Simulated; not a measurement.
# KAg3Se2: one candidate structure, part 3 of 3

Where does KAg3Se2 go from the start given, LaAl3Pd2 type (P6/mmm, No. 191)?

DFT PBE, scalar-relativistic, plane waves, PAW. Earlier steps stand in the parts before.

### 6 Second relaxation, mesh chosen anew

input.yaml

```yaml
crystal:
  lattice:
    - [6.4547269862, 0.0, 0.0]
    - [-3.2273634931, 5.5899575446, 0.0]
    - [0.0, 0.0, 4.1580649649]
  atoms:
    - { symbol: K, position: [0.0, 0.0, 0.0] }
    - { symbol: Ag, position: [0.5, 0.0, 0.5] }
    - { symbol: Ag, position: [0.5, 0.5, 0.5] }
    - { symbol: Ag, position: [0.0, 0.5, 0.5] }
    - { symbol: Se, position: [0.3333333333, 0.6666666667, 0.0] }
    - { symbol: Se, position: [0.6666666667, 0.3333333333, 0.0] }
basis:
  ecutwfc: 420
kpoints:
  mp_grid: { grid: [6, 6, 10] }
hamiltonian:
  xc: pbe
scf:
  occupations: { method: gaussian, width: 0.1 }
output:
  forces: true
  stress: true
  eigenvalues: true
relax:
  adjacent_minimum: "off"
  f_tol: 0.01
  max_steps: 80
  cell: { stress_tol: 0.05 }
```

The run is started by

```console
$ dft run input.yaml --threads 1 --pin off --max-ram 2560MiB --backend cpu --events-out ev --progress --plain --runs-dir out
```

Log:

```text
Warning: RAYON_NUM_THREADS=1 ignored (pool sized by the plan → 1); use --threads N
Engine: dft, aarch64-unknown-linux-gnu
Pseudopotentials: kind: paw
Pseudopotential: K, paw, valence charge 9, recommended cutoff 420 eV (normal), K.paw
Pseudopotential: Ag, paw, valence charge 19, recommended cutoff 420 eV (normal), Ag.paw
Pseudopotential: Se, paw, valence charge 16, recommended cutoff 420 eV (normal), Se.paw
Functional definition: PBE
  parameter kappa = 0.804
  parameter beta = 0.06672455060314922
  exchange = pbe_x(kappa = kappa, mu = beta*pi^2/3)
  correlation = pbe_c(beta = beta)
Crystal: 6 atoms, lattice volume = 150.030 Å³
Basis set: ecut = 420 eV, 2929 PW (Γ), exchange–correlation on 90×90×60 points (8 copies of the dense FFT grid, shifted against one another)
Bands: 59, of which v1, the nominal top of the filled ones, is band 49 counted from 1 (48 counted from 0)
Symmetry: 24 space group operations
Space group: P6/mmm (ITA 191), of the structure as read, at distance tolerance 5.3e-5 Å
k-points: 42 of 360
Non-local potential: K, projectors of the file, l = 0: 3, l = 1: 2, l = 2: 2
Non-local potential: Ag, projectors of the file, l = 0: 3, l = 1: 2, l = 2: 2, l = 3: 1
Non-local potential: Se, projectors of the file, l = 0: 2, l = 1: 2, l = 2: 3, l = 3: 1
PAW form: soft (Blöchl's): semilocal exchange-correlation on the pseudo side does not see the compensation charge
PAW one-centre angular grid: K, 110 points (default); XC on 64 Gauss nodes
PAW one-centre angular grid: Ag, 590 points (default); XC on 64 Gauss nodes
PAW one-centre angular grid: Se, 590 points (default); XC on 64 Gauss nodes
Initial density: superposition of atomic densities (neutral atoms: chi_scale 0, normalization atom), corrected by the library's trained network
Initial wavefunctions: pseudopotential atomic-orbital guess
Functional: x = pbe(κ = 0.804, μ = 0.2195149727645171), c = pbe(β = 0.06672455060314922)
SCF iter   1: F=—  HF=-35248.882588 eV  |F-HF|=—  |Δ(HF+E_count)|=         —  Δρ=1.35e-3  dr2=1.24e-3  ethr=1.77e-3  ⟨swp⟩=6.6  Hψ=8543  notcnv=0  defer=32
preconditioner: auto → LDOS  [metal: Δε(μ)=0.046 eV  Ē_g=9.952 eV  σ=0.100 eV  W_gap=0.25  n_scr=44 (ndim 8)  ℏωp=21.9 eV  f_vac=0.107  D(μ)=3.16/eV (n_scr^D=26)  β→1.0]
SCF iter   2: F=—  HF=-35248.885213 eV  |F-HF|=—  |Δ(HF+E_count)|=   2.62e-3  Δρ=3.30e-4  dr2=1.96e-4  ethr=1.27e-6  ⟨swp⟩=2.4  Hψ=5036  notcnv=0  defer=41
SCF iter   3: F=—  HF=-35248.885218 eV  |F-HF|=—  |Δ(HF+E_count)|=   5.05e-6  Δρ=2.82e-4  dr2=1.12e-4  ethr=2.00e-7  ⟨swp⟩=2.0  Hψ=4364  notcnv=0  defer=41
SCF iter   4: F=—  HF=-35248.885188 eV  |F-HF|=—  |Δ(HF+E_count)|=   2.97e-5  Δρ=6.29e-5  dr2=5.88e-6  ethr=1.14e-7  ⟨swp⟩=2.0  Hψ=4196  notcnv=0  defer=41
SCF iter   5: F=—  HF=-35248.885208 eV  |F-HF|=—  |Δ(HF+E_count)|=   2.00e-5  Δρ=1.69e-5  dr2=8.75e-7  ethr=6.00e-9  ⟨swp⟩=2.0  Hψ=4239  notcnv=0  defer=41
SCF iter   6: F=-35248.885208 eV  HF=-35248.885208 eV  |F-HF|=2.31e-9  |Δ(HF+E_count)|=   1.55e-7  Δρ=4.22e-6  dr2=6.04e-8  ethr=1.02e-10  ⟨swp⟩=8.0  Hψ=10514  notcnv=0
SCF 1 converged in 6 iterations: F = -35248.885208 eV  dr2 = 6.04e-8
relax step   1: F+E_penalty+E_count = -35248.88520815 eV  Δ(F+E_penalty+E_count) = +0.000e0 eV  max|allowed force component| = 5.551e-17 eV/Å  Δτ_max = 0.0000 Å  P = -0.068 GPa  Ω = 150.030 Å³  (6 SCF iters, dr2 threshold 1.00e-7 eV, accepted)
Crystal: 6 atoms, lattice volume = 149.772 Å³
Initial density: handed on by an earlier stage of this run
Initial wavefunctions: those handed on with the density
iter 1 solved again at ethr=4.31e-8 eV; its pass at ethr=3.10e-3 eV (dr2=4.22e-5 eV) is discarded
SCF iter   1: F=—  HF=-35248.885343 eV  |F-HF|=—  |Δ(HF+E_count)|=         —  Δρ=1.30e-4  dr2=5.39e-5  ethr=4.31e-8  ⟨swp⟩=2.0  Hψ=9843  notcnv=0
preconditioner: auto → LDOS  [metal: Δε(μ)=0.046 eV  Ē_g=9.955 eV  σ=0.100 eV  W_gap=0.25  n_scr=44 (ndim 8)  ℏωp=21.9 eV  f_vac=0.105  D(μ)=3.14/eV (n_scr^D=20)  β→1.0]
SCF iter   2: F=—  HF=-35248.885364 eV  |F-HF|=—  |Δ(HF+E_count)|=   2.04e-5  Δρ=1.18e-4  dr2=1.56e-5  ethr=4.31e-8  ⟨swp⟩=2.0  Hψ=4413  notcnv=0
SCF iter   3: F=—  HF=-35248.885335 eV  |F-HF|=—  |Δ(HF+E_count)|=   2.91e-5  Δρ=3.48e-5  dr2=2.05e-6  ethr=1.59e-8  ⟨swp⟩=2.0  Hψ=4524  notcnv=0
SCF iter   4: F=—  HF=-35248.885334 eV  |F-HF|=—  |Δ(HF+E_count)|=   5.89e-7  Δρ=6.65e-6  dr2=1.25e-7  ethr=2.09e-9  ⟨swp⟩=2.0  Hψ=3081  notcnv=0
SCF iter   5: F=-35248.885334 eV  HF=-35248.885334 eV  |F-HF|=1.63e-9  |Δ(HF+E_count)|=   1.20e-8  Δρ=1.15e-6  dr2=6.48e-9  ethr=1.55e-11  ⟨swp⟩=3.1  Hψ=9155  notcnv=0
SCF 2 converged in 5 iterations: F = -35248.885334 eV  dr2 = 6.48e-9
relax step   2: F+E_penalty+E_count = -35248.88533399 eV  Δ(F+E_penalty+E_count) = -1.258e-4 eV  max|allowed force component| = 8.172e-17 eV/Å  Δτ_max = 0.0000 Å  P = -0.009 GPa  Ω = 149.772 Å³  energy of the carried Pulay correction = +4.807e-5 eV  (5 SCF iters, dr2 threshold 1.52e-8 eV, accepted)
Initial wavefunctions: pseudopotential atomic-orbital guess (no wavefunctions were taken with the density)
iter 1 solved again at ethr=5.54e-8 eV; its pass at ethr=3.10e-3 eV (dr2=5.43e-5 eV) is discarded
SCF iter   1: F=—  HF=-35248.885263 eV  |F-HF|=—  |Δ(HF+E_count)|=         —  Δρ=3.51e-6  dr2=9.29e-9  ethr=5.54e-8  ⟨swp⟩=3.0  Hψ=14658  notcnv=0
eigensolver tolerance schedule: the retry pair's looser diagonalisation over-reported the residual by 5842.81 of it (diagonalisation noise at 0.12 of the residual, at the tolerance the schedule requests for it); recorded, not acted on — ethr = c·dr2/N_el stays at c = 1.0e-1
preconditioner: auto → LDOS  [metal: Δε(μ)=0.046 eV  Ē_g=9.957 eV  σ=0.100 eV  W_gap=0.25  n_scr=44 (ndim 8)  ℏωp=21.9 eV  f_vac=0.105  D(μ)=3.14/eV (n_scr^D=20)  β→1.0]
SCF iter   2: F=—  HF=-35248.885286 eV  |F-HF|=—  |Δ(HF+E_count)|=   2.30e-5  Δρ=1.36e-6  dr2=2.51e-9  ethr=9.48e-12  ⟨swp⟩=3.1  Hψ=5558  notcnv=0
SCF iter   3: F=—  HF=-35248.885286 eV  |F-HF|=—  |Δ(HF+E_count)|=  2.55e-10  Δρ=6.32e-7  dr2=5.96e-10  ethr=2.56e-12  ⟨swp⟩=2.0  Hψ=4540  notcnv=0
SCF iter   4: F=—  HF=-35248.885286 eV  |F-HF|=—  |Δ(HF+E_count)|=    0.00e0  Δρ=2.53e-7  dr2=1.30e-10  ethr=1.00e-12  ⟨swp⟩=2.5  Hψ=4287  notcnv=0
SCF iter   5: F=-35248.885286 eV  HF=-35248.885286 eV  |F-HF|=1.46e-11  |Δ(HF+E_count)|=  1.46e-11  Δρ=1.17e-7  dr2=1.05e-11  ethr=1.00e-12  ⟨swp⟩=5.3  Hψ=8643  notcnv=0
SCF 3 converged in 5 iterations: F = -35248.885286 eV  dr2 = 1.05e-11
relax step   3: F+E_penalty+E_count = -35248.88528615 eV  Δ(F+E_penalty+E_count) = +4.784e-5 eV  max|allowed force component| = 8.172e-17 eV/Å  Δτ_max = 0.0000 Å  P = -0.009 GPa  Ω = 149.772 Å³  stress off target by 2.08e-2 GPa  SCF on the basis re-selected at this cell (its energy is not comparable with the rows above)  (5 SCF iters)
basis re-selected at this cell: Δ(F+E_penalty+E_count) = +4.784e-5 eV, ΔP = +0.000 GPa vs the last step (what re-selecting the basis moved, of the pressure what is left beyond the Pulay correction that the steps carried, after the strain that the cell walked since its last selection, with what the two solves' SCF thresholds leave and, on support functions, any second-order correction that the steps lacked; it is no measure of the basis error at this ecutwfc). This SCF's stress stands 2.08e-2 GPa from its target on what of the cell is left free (relax.cell.stress_tol is 5.00e-2 GPa) and its largest allowed force component is 8.17e-17 eV/Å (relax.f_tol is 1.00e-2 eV/Å): within both
SCF converged after 5 iterations
Free energy (F): -35248.885286 eV
Harris-Foulkes:  -35248.885286 eV  (|F-HF|=1.46e-11)
Internal energy: -35248.869594 eV  (E = F + TS)
E sigma→0 (E₀):  -35248.877440 eV
Entropy (-TS):   -0.015693 eV (-2.615 meV/atom)
Fermi energy:    9.695739 eV
--- Per-component energies (eV) ---
  E_band       = -1914.592059
  E_kinetic    = 2071.726934
  E_local      = -15704.667049  (includes V_loc(G=0)·N_el)
  E_nonlocal   = -933.196422
  E_hartree    = 7273.228502
  E_xc         = -895.356709
  E_vxc        = -1061.994888  (∫ρ·V_xc dr)
  E_paw        = -16315.022880  (= ΣΔE_a)
  E_vpaw       = -832.917397  (= ΣTr[D̂ρ^β])
  E_aug_tail   = -0.000217  (compensation charges beyond the density's cutoff)
  E_ewald      = -10745.581753
  E_smearing   = -0.015693  (= −TS)
  E_closure    = 0.000000  (closes the sum)
  Σ components = -35248.885286   (vs F -35248.885286, Δ=0.00e0)
--- Forces (eV/Å), atoms counted from 1 ---
  atom   1  K     -0.00000000     0.00000000     0.00000000
  atom   2  Ag     0.00000000     0.00000000     0.00000000
  atom   3  Ag    -0.00000000     0.00000000     0.00000000
  atom   4  Ag    -0.00000000    -0.00000000     0.00000000
  atom   5  Se    -0.00000000     0.00000000     0.00000000
  atom   6  Se     0.00000000    -0.00000000     0.00000000
  max |Σ_I F_I| component: 1.85e-17 eV/Å
--- Stress (GPa, compression-positive) ---
       -0.020848       0.000000      -0.000000
        0.000000      -0.020848      -0.000000
       -0.000000      -0.000000       0.015010
  P = ⅓ Tr σ = -0.0089 GPa (-0.089 kbar)
--- Band table (eV; the first three rows and the last of 42) ---
  k-point 0: bands = ["-82.1281", "-82.1266", "-82.1266", "-45.6749", "-45.6749", "-45.6641", "-45.6224", "-45.5980", "-45.5955", "-45.5955", "-45.5953", "-45.5953", "-38.0426", "-38.0422", "-38.0138", "-38.0138", "-38.0136", "-38.0136", "-37.9253", "-37.9253", "-37.9249", "-37.9249", "-21.3960", "-4.9205", "-4.8552", "-4.8552", "-3.7486", "-2.8734", "3.7142", "4.0814", "4.0814", "4.5352", "4.9332", "4.9332", "5.1114", "5.2682", "5.2682", "5.7146", "5.7146", "5.7489", "5.7562", "5.7562", "6.2439", "6.8712", "7.4191", "7.4191", "7.4893", "7.4893", "8.6235", "10.7072", "12.6223", "12.8533", "12.8533", "13.6227", "14.8966", "15.1055", "15.1055", "15.9823", "15.9823"]
  k-point 1: bands = ["-82.1281", "-82.1266", "-82.1266", "-45.6749", "-45.6749", "-45.6641", "-45.6224", "-45.5981", "-45.5955", "-45.5955", "-45.5954", "-45.5954", "-38.0426", "-38.0422", "-38.0137", "-38.0137", "-38.0137", "-38.0137", "-37.9253", "-37.9253", "-37.9249", "-37.9249", "-21.3954", "-4.9327", "-4.8538", "-4.8538", "-3.7081", "-2.8814", "3.8041", "4.1605", "4.1605", "4.4303", "4.9435", "4.9435", "5.1196", "5.1763", "5.1763", "5.6922", "5.6922", "5.7422", "5.7585", "5.7585", "6.2442", "6.4329", "7.4425", "7.4425", "7.6101", "7.6101", "9.2382", "9.9811", "12.7482", "12.7482", "13.4515", "13.8290", "14.1486", "14.1486", "14.8121", "16.2971", "16.2971"]
  k-point 2: bands = ["-82.1281", "-82.1266", "-82.1266", "-45.6749", "-45.6749", "-45.6641", "-45.6223", "-45.5983", "-45.5955", "-45.5955", "-45.5955", "-45.5955", "-38.0425", "-38.0422", "-38.0137", "-38.0137", "-38.0137", "-38.0137", "-37.9252", "-37.9252", "-37.9249", "-37.9249", "-21.3937", "-4.9643", "-4.8504", "-4.8504", "-3.5975", "-2.9022", "4.0641", "4.0700", "4.3839", "4.3839", "4.9711", "4.9711", "4.9798", "4.9798", "5.1397", "5.6505", "5.6505", "5.7250", "5.7652", "5.7652", "5.9387", "6.2448", "7.2914", "7.2914", "8.0851", "8.0851", "8.8372", "10.2864", "12.4346", "12.4346", "12.9780", "12.9780", "14.3327", "14.6783", "14.8860", "16.3924", "16.3924"]
  k-point 41: bands = ["-82.1273", "-82.1273", "-82.1266", "-45.6741", "-45.6693", "-45.6693", "-45.6090", "-45.6090", "-45.5973", "-45.5973", "-45.5962", "-45.5959", "-38.0423", "-38.0423", "-38.0139", "-38.0137", "-38.0137", "-38.0136", "-37.9253", "-37.9251", "-37.9251", "-37.9248", "-21.3891", "-5.0429", "-4.8545", "-4.8545", "-3.0915", "-3.0915", "3.8320", "3.8320", "4.7185", "4.9009", "4.9009", "4.9692", "5.0460", "5.3218", "5.3218", "5.5788", "5.6508", "5.6508", "5.6735", "5.6735", "5.8946", "6.0058", "6.0058", "6.6948", "8.2558", "8.2558", "9.1071", "9.7933", "11.6776", "11.6776", "14.1504", "14.2981", "14.6783", "14.6783", "15.8822", "15.8822", "16.5704"]
--- Relaxed structure (2 steps of the walk, 2 accepted, 1 SCFs on fresh bases) ---
  F+E_penalty+E_count = -35248.88528615 eV   max|allowed force component| = 8.172e-17 eV/Å   (the final SCF, on the basis selected at the relaxed cell)
  cell:  # Å, volume = 149.7719 Å³
    - [6.449394217908698, 0.0, 0.0]
    - [-3.224697108954349, 5.585339231729404, 0.0]
    - [0.0, 0.0, 4.157783939279534]
  atoms:
    - { symbol: K, position: [-1.6881557520626958e-35, -3.5888949234538446e-36, 0.0] }
    - { symbol: Ag, position: [0.49999999999999994, -4.306673908144614e-36, 0.49999999999999994] }
    - { symbol: Ag, position: [0.5, 0.5, 0.49999999999999994] }
    - { symbol: Ag, position: [2.7755575615628914e-17, 0.5, 0.49999999999999994] }
    - { symbol: Se, position: [0.3333333333333333, 0.6666666666666667, 0.0] }
    - { symbol: Se, position: [0.6666666666666667, 0.3333333333333333, 0.0] }
```

Run time: 62 s. Hardware: 1 thread of Arm Neoverse V2, shared host; peak memory 0.58 GiB.

The steps of the relaxation:

```
step  energy from step 1 (eV/cell)  largest force component (eV/Å)  pressure (GPa)  volume (Å³)
   1                        0.0000                          0.0000           -0.07       150.03
   2                       -0.0001                          0.0000           -0.01       149.77
   3                       -0.0001                          0.0000           -0.01       149.77
```

Step 1 is the start. Step 3 repeats the geometry before it on a plane-wave basis chosen anew for that cell, so its energy need not be comparable with the rows above.

|  | before | after | change |
| --- | --- | --- | --- |
| a (Å) | 6.455 | 6.449 | -0.1 % |
| b (Å) | 6.455 | 6.449 | -0.1 % |
| c (Å) | 4.158 | 4.158 | 0.0 % |
| volume (Å³/atom) | 25.00 | 24.96 | -0.2 % |
| shortest distance (Å) | 2.792 | 2.791 | 0.0 % |
| space group (0.01 Å) | P6/mmm | P6/mmm | same |

Forces and stress were held to the start's 24 operations: a distortion of lower symmetry was not tested.

### 7 Changed: ecutrho_ratio 9, mixing.algorithm anderson, mixing.beta 0.2, accuracy high

input.yaml

```yaml
crystal:
  lattice:
    - [6.4493942179, 0.0, 0.0]
    - [-3.224697109, 5.5853392317, 0.0]
    - [0.0, 0.0, 4.1577839393]
  atoms:
    - { symbol: K, position: [0.0, 0.0, 0.0] }
    - { symbol: Ag, position: [0.5, 0.0, 0.5] }
    - { symbol: Ag, position: [0.5, 0.5, 0.5] }
    - { symbol: Ag, position: [0.0, 0.5, 0.5] }
    - { symbol: Se, position: [0.3333333333, 0.6666666667, 0.0] }
    - { symbol: Se, position: [0.6666666667, 0.3333333333, 0.0] }
basis:
  ecutwfc: 420
  ecutrho_ratio: 9
kpoints:
  mp_grid: { grid: [6, 6, 10] }
hamiltonian:
  xc: pbe
scf:
  occupations: { method: gaussian, width: 0.1 }
  mixing: { algorithm: anderson, beta: 0.2 }
output:
  forces: true
  eigenvalues: true
  stress: true
accuracy: high
```

The run is started by

```console
$ dft run input.yaml --threads 1 --pin off --max-ram 2560MiB --backend cpu --events-out ev --progress --plain --runs-dir out
```

Log (excerpt; [...] marks lines left out):

```text
Warning: RAYON_NUM_THREADS=1 ignored (pool sized by the plan → 1); use --threads N
[...]
[... 5 set-up lines as earlier in the session ...]
[...]
Crystal: 6 atoms, lattice volume = 149.772 Å³
[...]
  atom   3  Ag     0.00000000     0.00000000     0.00000000
  atom   4  Ag     0.00000000     0.00000000     0.00000000
  atom   5  Se    -0.00000000    -0.00000000     0.00000000
  atom   6  Se     0.00000000     0.00000000     0.00000000
[...]
--- Stress (GPa, compression-positive) ---
       -0.020832       0.000000       0.000000
        0.000000      -0.020832       0.000000
        0.000000       0.000000       0.015026
  P = ⅓ Tr σ = -0.0089 GPa (-0.089 kbar)
--- Band table (eV; the first three rows and the last of 42) ---
[...]
```

Wall time 29 s (1 thread of Arm Neoverse V2, shared host); peak memory 0.76 GiB.

| run | ending | energy change | pressure (GPa) | gap (eV) | force (eV/Å) | cycles | time |
| --- | --- | --- | --- | --- | --- | --- | --- |
| step 6 | converged | 0 | 0.0 | 0.00 | 0.00 | - | 62 s |
| variant | converged | 0.0 meV/atom | 0.0 | 0.00 | 0.00 | 11 | 29 s |

Changing the numerical grids, mixing and accuracy level hardly moves the energy: 0.0 meV/atom.

### 8 Results

What follows sums up all 3 parts. Changes of volume or cell count from the first structure of part 1.

Formation energies count from the elements, computed with the same settings in runs not shown here.

```
                          quantity                                                                       value
                              cell  a = 6.449 Å, b = 6.449 Å, c = 4.158 Å, α = 90.00°, β = 90.00°, γ = 120.00°
                       space group                                                            P6/mmm (No. 191)
                            volume                                                               24.96 Å³/atom
                   gap on the mesh                                                                none (metal)
formation energy from the elements                                                              -0.214 eV/atom
```

The space group stayed P6/mmm, and from the first guess the volume went from 24.01 to 24.96 Å³/atom. With -0.21 eV/atom it lies under the elements, which doesn't yet make it stable against other compounds of them.
